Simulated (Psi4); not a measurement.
# wB97X-D/def2-SVP (sweep point 8) run of GeH3F (fluorogermane)

Aim: the vertical ionisation energy of GeH3F (fluorogermane) at wB97X-D/def2-SVP (sweep point 8), from 2 runs. The job is set up through a Python script.

Program for the calculation: Psi4 1.11.

4 further runs of the same task are left out: 2 for a known fault of the program, 2 set aside as unsound or not needed.

**1. The molecule**

GeH3F: 5 atoms, total charge 0, spin state singlet. As SMILES, `[F][GeH3]`. The shape is that of a PBE0-D4/def2-TZVP optimisation.

Bond lengths: F1–Ge2 1.742 Å, Ge2–H3 1.533 Å, Ge2–H4 1.533 Å, Ge2–H5 1.533 Å. Angles: F1–Ge2–H3 106.2°, F1–Ge2–H4 106.2°, F1–Ge2–H5 106.3°, H3–Ge2–H4 112.5°, H3–Ge2–H5 112.5°, H4–Ge2–H5 112.5°.

**2. A single-point energy at wB97X-D/def2-SVP (sweep point 8)**

run.py reads:

```python
import psi4

psi4.set_memory(1600000000)
psi4.set_num_threads(1)
psi4.set_output_file('fgeh3.out', False)

molecule = psi4.geometry("""
0 1
F     -1.97759839     0.89629710     2.19623970
Ge     0.12887932    -0.07861261    -0.13757206
H      2.51522547    -0.96753978     1.24457363
H     -1.18637006    -2.22609737    -1.57074035
H      0.61434996     2.23667984    -1.81054660
units au
symmetry c1
""")

psi4.set_options({
    'basis': 'def2-SVP',
    'reference': 'rks',
    'puream': True,
    'scf_type': 'pk',
    'dft_radial_points': 99,
    'dft_spherical_points': 590,
})

e_tot, wfn = psi4.energy("wb97x-d", return_wfn=True)
print(f'wb97x-d energy: {e_tot:.10f} Eh')
for k, v in sorted(psi4.core.scalar_variables().items()):
    print(f'{k:45s} {v:18.10f}')
```

Started as:

```
$ python run.py
```

fgeh3.out:

```text
[...]
  Running in c1 symmetry.
[...]
  Nuclear repulsion =  126.699030089755894
[...]
  Multiplicity = 1
[...]
  Nalpha       = 22
  Nbeta        = 22
[...]
    Number of basis functions: 61
[...]
   @RKS iter   1: -2177.11989555475202   -2.36087e+00   3.81302e-02 DIIS/ADIIS
[...]
   @RKS iter   8: -2178.36345916184200   -6.63035e-08   7.21688e-07 DIIS
[...]
    Orbital Energies [Eh]
    ---------------------
    Doubly Occupied:
       1A   -398.986180     2A    -49.959309     3A    -44.471379
       4A    -44.470431     5A    -44.470431     6A    -24.770491
       7A     -6.364656     8A     -4.533600     9A     -4.529325
      10A     -4.529324    11A     -1.356407    12A     -1.343125
      13A     -1.343125    14A     -1.339518    15A     -1.339517
      16A     -1.204855    17A     -0.665470    18A     -0.505146
      19A     -0.498107    20A     -0.498100    21A     -0.421890
      22A     -0.421865
[...]
  @RKS Final Energy: -2178.36345916184200
   => Energetics <=
    Nuclear Repulsion Energy =            126.6990300897558939
    One-Electron Energy =               -3287.9064501881089200
    Two-Electron Energy =                1050.1022772620642627
    DFT Exchange-Correlation Energy =     -67.2573192347504261
    Empirical Dispersion Energy =          -0.0009970908025713
    VV10 Nonlocal Energy =                  0.0000000000000000
    Total Energy =                      -2178.3634591618420018
[...]
 Multipole Moments:
 ------------------------------------------------------------------------------------
     Multipole            Electronic (a.u.)      Nuclear  (a.u.)        Total (a.u.)
 ------------------------------------------------------------------------------------
 L = 1.  Multiply by 2.5417464519 to convert [e a0] to [Debye]
 Dipole X            :          0.3141819            0.2320869            0.5462687
 Dipole Y            :         -0.1448372           -0.1077987           -0.2526359
 Dipole Z            :         -0.3485235           -0.2568343           -0.6053579
 Magnitude           :                                                    0.8536349
[...]
```

Standard output:

```text
wb97x-d energy: -2178.3634591618 Eh
CURRENT ENERGY                                  -2178.3634591618
CURRENT REFERENCE ENERGY                        -2178.3634591618
DD SOLVATION ENERGY                                 0.0000000000
DFT FUNCTIONAL TOTAL ENERGY                     -2178.3624620710
DFT TOTAL ENERGY                                -2178.3634591618
DFT VV10 ENERGY                                     0.0000000000
DFT XC ENERGY                                     -67.2573192348
DISPERSION CORRECTION ENERGY                       -0.0009970908
GRID ELECTRONS ALPHA                               21.9999997264
GRID ELECTRONS BETA                                21.9999997264
GRID ELECTRONS TOTAL                               43.9999994529
NUCLEAR REPULSION ENERGY                          126.6990300898
ONE-ELECTRON ENERGY                             -3287.9064501881
PCM POLARIZATION ENERGY                             0.0000000000
PE ENERGY                                           0.0000000000
SCF ITERATION ENERGY                            -2178.3634591618
SCF ITERATIONS                                      8.0000000000
SCF TOTAL ENERGY                                -2178.3634591618
TWO-ELECTRON ENERGY                              1050.1022772621
WB97X-D DISPERSION CORRECTION ENERGY               -0.0009970908
XC GRID RADIAL POINTS                              99.0000000000
XC GRID SPHERICAL POINTS                          590.0000000000
XC GRID TOTAL POINTS                           279270.0000000000
```

Wall time 5.1 s (1 thread of INTEL XEON PLATINUM 8581C at 2.30GHz (Emerald Rapids), shared host); peak memory 0.68 GiB.

**3. The doublet cation, same level**

fgeh3.py reads:

```python
import psi4

psi4.set_memory('1600 MB')
psi4.set_num_threads(1)
psi4.set_output_file('fgeh3.out', False)

geom = psi4.geometry("""
1 2
F     -1.97759839     0.89629710     2.19623970
Ge     0.12887932    -0.07861261    -0.13757206
H      2.51522547    -0.96753978     1.24457363
H     -1.18637006    -2.22609737    -1.57074035
H      0.61434996     2.23667984    -1.81054660
units bohr
symmetry c1
""")

psi4.set_options({
    'reference': 'uks',
    'puream': True,
    'scf_type': 'pk',
    'dft_radial_points': 99,
    'dft_spherical_points': 590,
    'maxiter': 150,
})

e_tot = psi4.energy("wb97x-d/def2-SVP", molecule=geom)
print(f'wb97x-d/def2-SVP energy: {e_tot:.10f} Eh')
for k, v in sorted(psi4.core.scalar_variables().items()):
    print(f'{k:45s} {v:18.10f}')
```

Started as:

```
$ python fgeh3.py
```

fgeh3.out:

```text
[...]
  Running in c1 symmetry.
[...]
  Nuclear repulsion =  126.699030089755894
[...]
  Multiplicity = 2
[...]
  Nalpha       = 22
  Nbeta        = 21
[...]
    Number of basis functions: 61
[...]
   @UKS iter   1: -2176.71174235896342   -1.95272e+00   3.80562e-02 ADIIS/DIIS
[...]
   @UKS iter  18: -2177.90941760297665    1.21512e-07   2.28490e-07 DIIS
[...]
   @S^2 Observed:                7.623570993E-01
[...]
    Orbital Energies [Eh]
    ---------------------
    Alpha Occupied:
       1A   -399.285085     2A    -50.258669     3A    -44.771177
       4A    -44.770567     5A    -44.768579     6A    -25.101901
       7A     -6.663398     8A     -4.832429     9A     -4.831576
      10A     -4.824221    11A     -1.656908    12A     -1.645432
      13A     -1.638627    14A     -1.638584    15A     -1.637345
      16A     -1.521768    17A     -0.967043    18A     -0.824888
      19A     -0.811864    20A     -0.791089    21A     -0.754247
      22A     -0.694668
    Alpha Virtual:
      23A     -0.182694    24A     -0.144070    25A     -0.110910
[...]
  @UKS Final Energy: -2177.90941760297665
   => Energetics <=
    Nuclear Repulsion Energy =            126.6990300897558939
    One-Electron Energy =               -3274.7488797271207659
    Two-Electron Energy =                1037.1845217980471716
    DFT Exchange-Correlation Energy =     -67.0430926728561616
    Empirical Dispersion Energy =          -0.0009970908025713
    VV10 Nonlocal Energy =                  0.0000000000000000
    Total Energy =                      -2177.9094176029766459
[...]
 Multipole Moments:
 ------------------------------------------------------------------------------------
     Multipole            Electronic (a.u.)      Nuclear  (a.u.)        Total (a.u.)
 ------------------------------------------------------------------------------------
 L = 1.  Multiply by 2.5417464519 to convert [e a0] to [Debye]
 Dipole X            :          0.5827071            0.2320869            0.8147939
 Dipole Y            :         -0.6489925           -0.1077987           -0.7567912
 Dipole Z            :         -0.4767518           -0.2568343           -0.7335861
 Magnitude           :                                                    1.3322052
[...]
```

The script printed:

```text
wb97x-d/def2-SVP energy: -2177.9094176030 Eh
CURRENT ENERGY                                  -2177.9094176030
CURRENT REFERENCE ENERGY                        -2177.9094176030
DD SOLVATION ENERGY                                 0.0000000000
DFT FUNCTIONAL TOTAL ENERGY                     -2177.9084205122
DFT TOTAL ENERGY                                -2177.9094176030
DFT VV10 ENERGY                                     0.0000000000
DFT XC ENERGY                                     -67.0430926729
DISPERSION CORRECTION ENERGY                       -0.0009970908
GRID ELECTRONS ALPHA                               21.9999997098
GRID ELECTRONS BETA                                20.9999997503
GRID ELECTRONS TOTAL                               42.9999994601
NUCLEAR REPULSION ENERGY                          126.6990300898
ONE-ELECTRON ENERGY                             -3274.7488797271
PCM POLARIZATION ENERGY                             0.0000000000
PE ENERGY                                           0.0000000000
SCF ITERATION ENERGY                            -2177.9094176030
SCF ITERATIONS                                     18.0000000000
SCF TOTAL ENERGY                                -2177.9094176030
TWO-ELECTRON ENERGY                              1037.1845217980
WB97X-D DISPERSION CORRECTION ENERGY               -0.0009970908
XC GRID RADIAL POINTS                              99.0000000000
XC GRID SPHERICAL POINTS                          590.0000000000
XC GRID TOTAL POINTS                           279270.0000000000
```

It took 11 s on 1 thread of INTEL XEON PLATINUM 8581C at 2.30GHz (Emerald Rapids), shared host; peak memory 0.68 GiB.

**4. Results**

At wB97X-D/def2-SVP (sweep point 8):

| quantity | value |
| --- | --- |
| singlet GeH3F: total energy | -2178.36346 Eh |
| singlet GeH3F: dipole moment | 2.17 D |
| singlet GeH3F: HOMO energy | -11.48 eV |
| singlet GeH3F: LUMO energy | 1.98 eV |
| singlet GeH3F: HOMO–LUMO gap | 13.46 eV |
| singlet GeH3F: dispersion energy | -2.62 kJ/mol |
| doublet cation: total energy | -2177.90942 Eh |
| doublet cation: HOMO energy (highest over α and β) | -18.47 eV |
| doublet cation: LUMO energy (lowest over α and β) | -13.23 eV |
| doublet cation: dispersion energy | -2.62 kJ/mol |
| doublet cation: ⟨S²⟩ | 0.762 |
| vertical ionisation energy (to the doublet cation) | 12.355 eV |

In words: Removing an electron at fixed nuclei costs 12.36 eV (285 kcal/mol). The negative HOMO energy of the first species, 11.48 eV, lies 0.88 eV below that difference.
